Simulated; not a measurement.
**Ba2BiB: a trial structure relaxed**

The task: take a trial cell of Ba2BiB to zero force and stress.

Computed with an electronic-structure code (DFT PBE, scalar-relativistic, plane waves, PAW, unless a step's input says otherwise).

## Step 1: The structure to begin with

It takes space group I4/mmm (No. 139, tetragonal). The conventional cell has a = 5.405 Å, b = 5.405 Å, c = 6.555 Å, α = 90.00°, β = 90.00°, γ = 90.00°. Around Ba (site symmetry mmm) lie 2 B at 2.70 Å and 2 Bi at 2.70 Å. Around B (site symmetry 4/mmm) lie 4 Ba at 2.70 Å. Bi (site symmetry 4/mmm) is surrounded by 4 Ba at 2.70 Å.

Structure file:

```cif
data_structure
_symmetry_space_group_name_H-M 'P 1'
_symmetry_Int_Tables_number 1
_cell_length_a 5.0346
_cell_length_b 5.0346
_cell_length_c 5.0346
_cell_angle_alpha 115.075
_cell_angle_beta 115.075
_cell_angle_gamma 98.766
_cell_volume 95.73
loop_
_atom_site_label
_atom_site_type_symbol
_atom_site_fract_x
_atom_site_fract_y
_atom_site_fract_z
_atom_site_occupancy
Ba1 Ba 0.50000 0.00000 0.50000 1
Ba2 Ba 0.00000 0.50000 0.50000 1
B1 B 0.00000 0.00000 0.00000 1
Bi1 Bi 0.50000 0.50000 0.00000 1
```

A structure generator made this guess: random cell by space group and Wyckoff sites (I4/mmm, No. 139). The dimensions are guesses.

## Step 2: The guess as it stands, on a coarse mesh

Input file input.yaml:

```yaml
crystal:
  lattice:
    - [-2.70228409, 2.70228409, 3.27750626]
    - [2.70228409, -2.70228409, 3.27750626]
    - [2.70228409, 2.70228409, -3.27750626]
  atoms:
    - { symbol: Ba, position: [0.5, 0.0, 0.5] }
    - { symbol: Ba, position: [0.0, 0.5, 0.5] }
    - { symbol: B, position: [0.0, 0.0, 0.0] }
    - { symbol: Bi, position: [0.5, 0.5, 0.0] }
basis:
  ecutwfc: 420
kpoints:
  mp_grid: { grid: [4, 4, 4] }
hamiltonian:
  xc: pbe
scf:
  occupations: { method: gaussian, width: 0.1 }
  lower_state_search: "off"
output:
  forces: true
  stress: true
  eigenvalues: true
```

Run with:

```bash
$ dft run input.yaml --threads 1 --pin off --max-ram 2560MiB --backend cpu --events-out ev --progress --plain --runs-dir out
```

The log of the run (excerpt; [...] marks lines left out):

```text
[...]
SCF converged after 7 iterations
Free energy (F): -24442.469674 eV
[...]
E sigma→0 (E₀):  -24442.453731 eV
Entropy (-TS):   -0.031886 eV (-7.971 meV/atom)
Fermi energy:    13.091701 eV
[...]
--- Forces (eV/Å), atoms counted from 1 ---
  atom   1  Ba     0.00000000     0.00000000     0.00000000
  atom   2  Ba     0.00000000     0.00000000     0.00000000
  atom   3  B     -0.00000000     0.00000000    -0.00000000
  atom   4  Bi     0.00000000     0.00000000     0.00000000
[...]
--- Stress (GPa, compression-positive) ---
       57.046661      -0.000000       0.000000
       -0.000000      57.046661       0.000000
        0.000000       0.000000       3.012175
  P = ⅓ Tr σ = 39.0352 GPa (390.352 kbar)
--- Band table (eV; the first three rows and the last of 13) ---
  k-point 0: bands = ["-15.0605", "-14.4744", "-10.1399", "-10.0844", "-10.0085", "-10.0085", "-9.9424", "-1.3826", "-1.0895", "-1.0895", "0.1295", "0.1295", "1.1053", "1.4584", "6.8966", "10.6651", "12.1370", "12.1370", "12.5452", "12.9002", "14.3457", "14.3457", "15.6000"]
[...]
```

It took 5.2 s on 1 thread of Intel Xeon at 2.50GHz (Skylake/Cascade Lake), shared host; peak memory 0.39 GiB.

Read-out: pressure 39.0 GPa, largest force 0.00 eV/Å, gap on this mesh none (metal). A cheap, loose relaxation comes first.

## Step 3: Coarse relaxation

Changes to input.yaml since step 2:

```diff
@@ -23 +23,6 @@
   eigenvalues: true
+relax:
+  adjacent_minimum: "off"
+  f_tol: 0.04
+  max_steps: 70
+  cell: { stress_tol: 0.4 }
```

Run with:

```bash
$ dft run input.yaml --threads 1 --pin off --max-ram 2560MiB --backend cpu --events-out ev --progress --plain --runs-dir out
```

The log of the run:

```text
Warning: RAYON_NUM_THREADS=1 ignored (pool sized by the plan → 1); use --threads N
Engine: dft, x86_64-unknown-linux-gnu
Pseudopotentials: kind: paw
Pseudopotential: Ba, paw, valence charge 10, recommended cutoff 420 eV (normal), Ba.paw
Pseudopotential: B, paw, valence charge 3, recommended cutoff 420 eV (normal), B.paw
Pseudopotential: Bi, paw, valence charge 15, recommended cutoff 420 eV (normal), Bi.paw
Functional definition: PBE
  parameter kappa = 0.804
  parameter beta = 0.06672455060314922
  exchange = pbe_x(kappa = kappa, mu = beta*pi^2/3)
  correlation = pbe_c(beta = beta)
Crystal: 4 atoms, lattice volume = 95.734 Å³
Basis set: ecut = 420 eV, 1843 PW (Γ), exchange–correlation on 72×72×72 points (8 copies of the dense FFT grid, shifted against one another)
Bands: 23, of which v1, the nominal top of the filled ones, is band 19 counted from 1 (18 counted from 0)
Symmetry: 16 space group operations
Space group: I4/mmm (ITA 139), of the structure as read, at distance tolerance 4.6e-5 Å
k-points: 13 of 64
Non-local potential: Ba, projectors of the file, l = 0: 3, l = 1: 2, l = 2: 2, l = 3: 2
Non-local potential: B, projectors of the file, l = 0: 2, l = 1: 2, l = 2: 1
Non-local potential: Bi, projectors of the file, l = 0: 2, l = 1: 2, l = 2: 2, l = 3: 2
PAW form: soft (Blöchl's): semilocal exchange-correlation on the pseudo side does not see the compensation charge
PAW one-centre angular grid: Ba, 194 points (default); XC on 64 Gauss nodes
PAW one-centre angular grid: B, 110 points (default); XC on 64 Gauss nodes
PAW one-centre angular grid: Bi, 590 points (default); XC on 64 Gauss nodes
Initial density: superposition of atomic densities (neutral atoms: chi_scale 0, normalization atom), corrected by the library's trained network
Initial wavefunctions: pseudopotential atomic-orbital guess
Functional: x = pbe(κ = 0.804, μ = 0.2195149727645171), c = pbe(β = 0.06672455060314922)
SCF iter   1: F=—  HF=-24442.489593 eV  |F-HF|=—  |Δ(HF+E_count)|=         —  Δρ=5.53e-3  dr2=7.26e-2  ethr=1.77e-3  ⟨swp⟩=7.5  Hψ=1659  notcnv=0
preconditioner: auto → Kerker (q_TF=auto, 2.339 Å⁻¹)  [metal: Δε(μ)=0.046 eV  Ē_g=9.703 eV  σ=0.100 eV  W_gap=0.25  n_scr=18 (ndim 8)  ℏωp=18.6 eV  f_vac=0.000  D(μ)=5.27/eV (n_scr^D=58)]
SCF iter   2: F=—  HF=-24442.476489 eV  |F-HF|=—  |Δ(HF+E_count)|=   1.31e-2  Δρ=3.41e-3  dr2=2.76e-2  ethr=1.91e-4  ⟨swp⟩=1.2  Hψ=406  notcnv=0  defer=1
SCF iter   3: F=—  HF=-24442.469694 eV  |F-HF|=—  |Δ(HF+E_count)|=   6.79e-3  Δρ=7.84e-4  dr2=1.00e-3  ethr=7.27e-5  ⟨swp⟩=2.8  Hψ=507  notcnv=0  defer=1
SCF iter   4: F=—  HF=-24442.469660 eV  |F-HF|=—  |Δ(HF+E_count)|=   3.40e-5  Δρ=3.29e-4  dr2=2.13e-4  ethr=2.64e-6  ⟨swp⟩=2.0  Hψ=377  notcnv=0  defer=1
SCF iter   5: F=—  HF=-24442.469667 eV  |F-HF|=—  |Δ(HF+E_count)|=   6.74e-6  Δρ=1.13e-4  dr2=1.52e-5  ethr=5.60e-7  ⟨swp⟩=2.0  Hψ=363  notcnv=0  defer=1
SCF iter   6: F=—  HF=-24442.469674 eV  |F-HF|=—  |Δ(HF+E_count)|=   7.10e-6  Δρ=2.26e-5  dr2=7.96e-7  ethr=3.99e-8  ⟨swp⟩=2.0  Hψ=504  notcnv=0  defer=3
SCF iter   7: F=-24442.469674 eV  HF=-24442.469674 eV  |F-HF|=7.31e-10  |Δ(HF+E_count)|=   1.56e-8  Δρ=3.70e-6  dr2=1.52e-8  ethr=2.63e-10  ⟨swp⟩=8.0  Hψ=1743  notcnv=0
SCF 1 converged in 7 iterations: F = -24442.469674 eV  dr2 = 1.52e-8
relax step   1: F+E_penalty+E_count = -24442.46967423 eV  Δ(F+E_penalty+E_count) = +0.000e0 eV  max|allowed force component| = 1.898e-29 eV/Å  Δτ_max = 0.0000 Å  P = +39.035 GPa  Ω = 95.734 Å³  (7 SCF iters, dr2 threshold 1.00e-7 eV, accepted)
Crystal: 4 atoms, lattice volume = 105.583 Å³
Basis set: ecut = 420 eV, 2059 PW (Γ), exchange–correlation on 72×72×72 points (8 copies of the dense FFT grid, shifted against one another)
Initial density: handed on by an earlier stage of this run
Initial wavefunctions: those handed on with the density
iter 1 solved again at ethr=6.98e-4 eV; its pass at ethr=3.10e-3 eV (dr2=2.65e-1 eV) is discarded
SCF iter   1: F=—  HF=-24445.193403 eV  |F-HF|=—  |Δ(HF+E_count)|=         —  Δρ=9.58e-3  dr2=2.69e-1  ethr=6.98e-4  ⟨swp⟩=1.0  Hψ=2207  notcnv=0
preconditioner: auto → Kerker (q_TF=auto, 2.301 Å⁻¹)  [metal: Δε(μ)=0.085 eV  Ē_g=9.579 eV  σ=0.100 eV  W_gap=0.40  n_scr=18 (ndim 8)  ℏωp=17.7 eV  f_vac=0.000  D(μ)=6.34/eV (n_scr^D=62)]
SCF iter   2: F=—  HF=-24445.152169 eV  |F-HF|=—  |Δ(HF+E_count)|=   4.12e-2  Δρ=3.34e-3  dr2=2.01e-2  ethr=6.98e-4  ⟨swp⟩=2.4  Hψ=396  notcnv=0
SCF iter   3: F=—  HF=-24445.146932 eV  |F-HF|=—  |Δ(HF+E_count)|=   5.24e-3  Δρ=1.81e-3  dr2=5.92e-3  ethr=5.29e-5  ⟨swp⟩=1.9  Hψ=461  notcnv=0
SCF iter   4: F=—  HF=-24445.145350 eV  |F-HF|=—  |Δ(HF+E_count)|=   1.58e-3  Δρ=2.96e-4  dr2=1.51e-4  ethr=1.56e-5  ⟨swp⟩=2.5  Hψ=504  notcnv=0
SCF iter   5: F=—  HF=-24445.145357 eV  |F-HF|=—  |Δ(HF+E_count)|=   7.01e-6  Δρ=7.13e-5  dr2=8.13e-6  ethr=3.97e-7  ⟨swp⟩=2.2  Hψ=535  notcnv=0
SCF iter   6: F=—  HF=-24445.145357 eV  |F-HF|=—  |Δ(HF+E_count)|=   1.12e-7  Δρ=2.07e-5  dr2=5.43e-7  ethr=2.14e-8  ⟨swp⟩=2.0  Hψ=536  notcnv=0
SCF iter   7: F=-24445.145357 eV  HF=-24445.145357 eV  |F-HF|=7.12e-9  |Δ(HF+E_count)|=   1.28e-8  Δρ=4.27e-6  dr2=2.73e-8  ethr=1.05e-9  ⟨swp⟩=7.6  Hψ=1711  notcnv=0
SCF 2 converged in 7 iterations: F = -24445.145357 eV  dr2 = 2.73e-8
relax step   2: F+E_penalty+E_count = -24445.14535663 eV  Δ(F+E_penalty+E_count) = -2.676e0 eV  max|allowed force component| = 2.270e-28 eV/Å  Δτ_max = 0.0000 Å  P = +23.937 GPa  Ω = 105.583 Å³  energy of the carried Pulay correction = -2.030e-3 eV  (7 SCF iters, dr2 threshold 4.00e-7 eV, accepted)
Crystal: 4 atoms, lattice volume = 117.603 Å³
Basis set: ecut = 420 eV, 2263 PW (Γ), exchange–correlation on 72×72×72 points (8 copies of the dense FFT grid, shifted against one another)
iter 1 solved again at ethr=1.18e-3 eV; its pass at ethr=3.10e-3 eV (dr2=4.49e-1 eV) is discarded
SCF iter   1: F=—  HF=-24446.935534 eV  |F-HF|=—  |Δ(HF+E_count)|=         —  Δρ=1.09e-2  dr2=4.59e-1  ethr=1.18e-3  ⟨swp⟩=1.0  Hψ=2191  notcnv=0
preconditioner: auto → Kerker (q_TF=auto, 2.260 Å⁻¹)  [metal: Δε(μ)=0.030 eV  Ē_g=9.586 eV  σ=0.100 eV  W_gap=0.17  n_scr=18 (ndim 8)  ℏωp=16.8 eV  f_vac=0.000  D(μ)=6.71/eV (n_scr^D=62)]
SCF iter   2: F=—  HF=-24446.862153 eV  |F-HF|=—  |Δ(HF+E_count)|=   7.34e-2  Δρ=3.90e-3  dr2=4.42e-2  ethr=1.18e-3  ⟨swp⟩=2.7  Hψ=413  notcnv=0
SCF iter   3: F=—  HF=-24446.852211 eV  |F-HF|=—  |Δ(HF+E_count)|=   9.94e-3  Δρ=1.83e-3  dr2=7.85e-3  ethr=1.16e-4  ⟨swp⟩=1.9  Hψ=553  notcnv=0
SCF iter   4: F=—  HF=-24446.850440 eV  |F-HF|=—  |Δ(HF+E_count)|=   1.77e-3  Δρ=4.76e-4  dr2=6.22e-4  ethr=2.06e-5  ⟨swp⟩=2.0  Hψ=404  notcnv=0
SCF iter   5: F=—  HF=-24446.850465 eV  |F-HF|=—  |Δ(HF+E_count)|=   2.59e-5  Δρ=2.02e-4  dr2=1.14e-4  ethr=1.64e-6  ⟨swp⟩=2.1  Hψ=537  notcnv=0
SCF iter   6: F=—  HF=-24446.850462 eV  |F-HF|=—  |Δ(HF+E_count)|=   3.12e-6  Δρ=4.46e-5  dr2=4.72e-6  ethr=3.00e-7  ⟨swp⟩=2.1  Hψ=536  notcnv=0
SCF iter   7: F=-24446.850462 eV  HF=-24446.850462 eV  |F-HF|=7.13e-8  |Δ(HF+E_count)|=   2.59e-7  Δρ=1.05e-5  dr2=2.34e-7  ethr=1.05e-9  ⟨swp⟩=8.4  Hψ=2221  notcnv=0
SCF 3 converged in 7 iterations: F = -24446.850462 eV  dr2 = 2.34e-7
relax step   3: F+E_penalty+E_count = -24446.85046196 eV  Δ(F+E_penalty+E_count) = -1.705e0 eV  max|allowed force component| = 5.663e-29 eV/Å  Δτ_max = 0.0000 Å  P = +14.506 GPa  Ω = 117.603 Å³  energy of the carried Pulay correction = -4.234e-3 eV  (7 SCF iters, dr2 threshold 4.00e-7 eV, accepted)
[... 12 lines left out ...]
relax step   4: F+E_penalty+E_count = -24447.87017832 eV  Δ(F+E_penalty+E_count) = -1.020e0 eV  max|allowed force component| = 1.125e-29 eV/Å  Δτ_max = 0.0000 Å  P = +7.273 GPa  Ω = 130.511 Å³  energy of the carried Pulay correction = -6.347e-3 eV  (7 SCF iters, dr2 threshold 4.00e-7 eV, accepted)
[... 12 lines left out ...]
relax step   5: F+E_penalty+E_count = -24448.32406875 eV  Δ(F+E_penalty+E_count) = -4.539e-1 eV  max|allowed force component| = 1.140e-29 eV/Å  Δτ_max = 0.0000 Å  P = +1.904 GPa  Ω = 147.664 Å³  energy of the carried Pulay correction = -8.764e-3 eV  (7 SCF iters, dr2 threshold 4.00e-7 eV, accepted)
[... 13 lines left out ...]
relax step   6: F+E_penalty+E_count = -24448.38212101 eV  Δ(F+E_penalty+E_count) = -5.805e-2 eV  max|allowed force component| = 1.883e-29 eV/Å  Δτ_max = 0.0000 Å  P = +0.066 GPa  Ω = 158.424 Å³  energy of the carried Pulay correction = -1.007e-2 eV  (7 SCF iters, dr2 threshold 4.00e-7 eV, accepted)
[... 12 lines left out ...]
relax step   7: F+E_penalty+E_count = -24448.55045247 eV  Δ(F+E_penalty+E_count) = -1.683e-1 eV  max|allowed force component| = 5.677e-29 eV/Å  Δτ_max = 0.0000 Å  P = +1.585 GPa  Ω = 158.424 Å³  stress off target by 1.90e0 GPa  SCF on the basis re-selected at this cell (its energy is not comparable with the rows above)  (7 SCF iters)
[... 12 lines left out ...]
relax step   8: F+E_penalty+E_count = -24448.60227100 eV  Δ(F+E_penalty+E_count) = -5.182e-2 eV  max|allowed force component| = 7.563e-29 eV/Å  Δτ_max = 0.0000 Å  P = +0.578 GPa  Ω = 167.535 Å³  energy of the carried Pulay correction = -1.024e-3 eV  (6 SCF iters, dr2 threshold 4.00e-7 eV, accepted)
[... 11 lines left out ...]
relax step   9: F+E_penalty+E_count = -24448.61233635 eV  Δ(F+E_penalty+E_count) = -1.007e-2 eV  max|allowed force component| = 2.271e-28 eV/Å  Δτ_max = 0.0000 Å  P = +0.055 GPa  Ω = 173.759 Å³  energy of the carried Pulay correction = -1.940e-3 eV  (6 SCF iters, dr2 threshold 4.00e-7 eV, accepted)
Basis set: ecut = 420 eV, 3373 PW (Γ), exchange–correlation on 90×90×90 points (8 copies of the dense FFT grid, shifted against one another)
iter 1 solved again at ethr=7.50e-7 eV; its pass at ethr=3.10e-3 eV (dr2=2.85e-4 eV) is discarded
SCF iter   1: F=—  HF=-24448.610631 eV  |F-HF|=—  |Δ(HF+E_count)|=         —  Δρ=3.02e-4  dr2=8.18e-6  ethr=7.50e-7  ⟨swp⟩=3.2  Hψ=2436  notcnv=0
preconditioner: auto → Kerker (q_TF=auto, 2.118 Å⁻¹)  [metal: Δε(μ)=0.041 eV  Ē_g=3.987 eV  σ=0.100 eV  W_gap=0.23  n_scr=26 (ndim 8)  ℏωp=9.7 eV  f_vac=0.000  D(μ)=6.27/eV (n_scr^D=50)]
SCF iter   2: F=—  HF=-24448.613107 eV  |F-HF|=—  |Δ(HF+E_count)|=   2.48e-3  Δρ=1.53e-4  dr2=1.37e-6  ethr=2.15e-8  ⟨swp⟩=2.2  Hψ=546  notcnv=0
SCF iter   3: F=—  HF=-24448.613846 eV  |F-HF|=—  |Δ(HF+E_count)|=   7.39e-4  Δρ=6.17e-5  dr2=4.50e-7  ethr=3.60e-9  ⟨swp⟩=2.0  Hψ=363  notcnv=0
SCF iter   4: F=—  HF=-24448.613979 eV  |F-HF|=—  |Δ(HF+E_count)|=   1.33e-4  Δρ=5.54e-6  dr2=8.36e-8  ethr=1.18e-9  ⟨swp⟩=2.0  Hψ=364  notcnv=0
SCF iter   5: F=—  HF=-24448.613979 eV  |F-HF|=—  |Δ(HF+E_count)|=   4.61e-7  Δρ=1.82e-6  dr2=1.62e-8  ethr=2.20e-10  ⟨swp⟩=2.0  Hψ=360  notcnv=0
SCF iter   6: F=-24448.613979 eV  HF=-24448.613979 eV  |F-HF|=1.06e-10  |Δ(HF+E_count)|=   6.26e-9  Δρ=5.52e-7  dr2=1.00e-9  ethr=6.74e-12  ⟨swp⟩=4.2  Hψ=1367  notcnv=0
SCF 10 converged in 6 iterations: F = -24448.613979 eV  dr2 = 1.00e-9
relax step  10: F+E_penalty+E_count = -24448.61397930 eV  Δ(F+E_penalty+E_count) = -1.643e-3 eV  max|allowed force component| = 2.269e-28 eV/Å  Δτ_max = 0.0000 Å  P = +0.048 GPa  Ω = 173.759 Å³  stress off target by 8.50e-2 GPa  SCF on the basis re-selected at this cell (its energy is not comparable with the rows above)  (6 SCF iters)
basis re-selected at this cell: Δ(F+E_penalty+E_count) = -1.643e-3 eV, ΔP = -0.006 GPa vs the last step (what re-selecting the basis moved, of the pressure what is left beyond the Pulay correction that the steps carried, after the strain that the cell walked since its last selection, with what the two solves' SCF thresholds leave and, on support functions, any second-order correction that the steps lacked; it is no measure of the basis error at this ecutwfc). The dense FFT grid was sized anew with the basis: this SCF ran on 45×45×45 points, the steps before it on 40×40×40, so part of this shift can come from that change (see relax.cell in the input reference). This SCF's stress stands 8.50e-2 GPa from its target on what of the cell is left free (relax.cell.stress_tol is 4.00e-1 GPa) and its largest allowed force component is 2.27e-28 eV/Å (relax.f_tol is 4.00e-2 eV/Å): within both
SCF converged after 6 iterations
Free energy (F): -24448.613979 eV
Harris-Foulkes:  -24448.613979 eV  (|F-HF|=1.06e-10)
Internal energy: -24448.582647 eV  (E = F + TS)
E sigma→0 (E₀):  -24448.598313 eV
Entropy (-TS):   -0.031332 eV (-7.833 meV/atom)
Fermi energy:    5.927403 eV
--- Per-component energies (eV) ---
  E_band       = -305.824891
  E_kinetic    = 674.428937
  E_local      = -2764.809339  (includes V_loc(G=0)·N_el)
  E_nonlocal   = 686.984987
  E_hartree    = 951.583145
  E_xc         = -513.254751
  E_vxc        = -445.429412  (∫ρ·V_xc dr)
  E_paw        = -21193.467800  (= ΣΔE_a)
  E_vpaw       = -360.165918  (= ΣTr[D̂ρ^β])
  E_aug_tail   = -0.000439  (compensation charges beyond the density's cutoff)
  E_ewald      = -2290.047388
  E_smearing   = -0.031332  (= −TS)
  E_closure    = 0.000000  (closes the sum)
  Σ components = -24448.613979   (vs F -24448.613979, Δ=0.00e0)
--- Forces (eV/Å), atoms counted from 1 ---
  atom   1  Ba     0.00000000     0.00000000     0.00000000
  atom   2  Ba     0.00000000     0.00000000     0.00000000
  atom   3  B     -0.00000000     0.00000000     0.00000000
  atom   4  Bi    -0.00000000     0.00000000     0.00000000
  max |Σ_I F_I| component: 3.04e-28 eV/Å
--- Stress (GPa, compression-positive) ---
        0.030016       0.000000       0.000000
        0.000000       0.030016      -0.000000
       -0.000000      -0.000000       0.085001
  P = ⅓ Tr σ = 0.0483 GPa (0.483 kbar)
--- Band table (eV; the first three rows and the last of 13) ---
  k-point 0: bands = ["-22.4722", "-22.3915", "-15.8416", "-15.8170", "-15.8170", "-15.8099", "-15.7669", "-8.2409", "-7.6357", "-7.6357", "-7.5359", "-7.5123", "-7.5123", "-3.9824", "0.6567", "5.1195", "5.8817", "6.0228", "6.0228", "6.3772", "6.3772", "6.6565", "6.6565"]
  k-point 1: bands = ["-22.4675", "-22.3939", "-15.8445", "-15.8184", "-15.8171", "-15.8170", "-15.7671", "-8.2493", "-7.7901", "-7.5748", "-7.5448", "-7.5294", "-7.4752", "-3.6188", "0.8964", "4.4509", "4.5237", "4.9966", "5.9520", "6.0252", "6.2551", "6.9210", "7.6137"]
  k-point 2: bands = ["-22.4628", "-22.3963", "-15.8474", "-15.8268", "-15.8173", "-15.8169", "-15.7673", "-8.2576", "-7.9413", "-7.6186", "-7.5229", "-7.4881", "-7.3997", "-3.2500", "1.1801", "3.5917", "4.0901", "4.2758", "5.4474", "5.7262", "6.4142", "7.5794", "8.1926"]
  k-point 12: bands = ["-22.4575", "-22.4053", "-15.8415", "-15.8168", "-15.8168", "-15.8099", "-15.7667", "-8.2822", "-7.7175", "-7.7175", "-7.5146", "-7.4458", "-7.4458", "-3.9352", "0.6913", "4.4322", "5.3328", "5.3328", "6.4693", "7.0207", "7.0207", "7.5692", "7.8878"]
--- Relaxed structure (8 steps of the walk, 8 accepted, 2 SCFs on fresh bases) ---
  F+E_penalty+E_count = -24448.61397930 eV   max|allowed force component| = 2.269e-28 eV/Å   (the final SCF, on the basis selected at the relaxed cell)
  cell:  # Å, volume = 173.7591 Å³
    - [-3.3286891796330336, 3.3286891796330336, 3.920496485700505]
    - [3.3286891796330336, -3.3286891796330336, 3.920496485700505]
    - [3.3286891796330336, 3.3286891796330336, -3.920496485700505]
  atoms:
    - { symbol: Ba, position: [0.5, 2.0201343996337133e-34, 0.5] }
    - { symbol: Ba, position: [1.2504638221926116e-34, 0.5, 0.5] }
    - { symbol: B, position: [-1.6766583865733268e-35, -2.3881081504910363e-35, 9.547576580161138e-37] }
    - { symbol: Bi, position: [0.49999999999999994, 0.49999999999999994, -1.2638069829225643e-35] }
```

Run time: 63 s. Hardware: 1 thread of Intel Xeon at 2.50GHz (Skylake/Cascade Lake), shared host; peak memory 0.47 GiB.

Relaxation path:

| step | energy from step 1 (eV/cell) | largest force component (eV/Å) | pressure (GPa) | volume (Å³) |
| --- | --- | --- | --- | --- |
| 1 | 0.0000 | 0.0000 | 39.04 | 95.73 |
| 2 | -2.6757 | 0.0000 | 23.94 | 105.58 |
| 3 | -4.3808 | 0.0000 | 14.51 | 117.60 |
| 4 | -5.4005 | 0.0000 | 7.27 | 130.51 |
| 5 | -5.8544 | 0.0000 | 1.90 | 147.66 |
| 6 | -5.9124 | 0.0000 | 0.07 | 158.42 |
| 7 | -6.0808 | 0.0000 | 1.59 | 158.42 |
| 8 | -6.1326 | 0.0000 | 0.58 | 167.53 |
| 9 | -6.1427 | 0.0000 | 0.05 | 173.76 |
| 10 | -6.1443 | 0.0000 | 0.05 | 173.76 |

Step 1 is the start. Steps 7, 10 each repeat the geometry before them on a plane-wave basis chosen anew, so the energy can jump there without any move.

Lengths and angles in the start's conventional setting:

|  | before | after | change |
| --- | --- | --- | --- |
| a (Å) | 5.405 | 6.657 | +23.2 % |
| b (Å) | 5.405 | 6.657 | +23.2 % |
| c (Å) | 6.555 | 7.841 | +19.6 % |
| volume (Å³/atom) | 23.93 | 43.44 | +81.5 % |
| shortest distance (Å) | 2.702 | 3.329 | +23.2 % |
| space group (0.01 Å) | I4/mmm | I4/mmm | same |

The run keeps the 16 symmetry operations of the start, so it could not have lowered the symmetry.

[end of part 1 of 2]
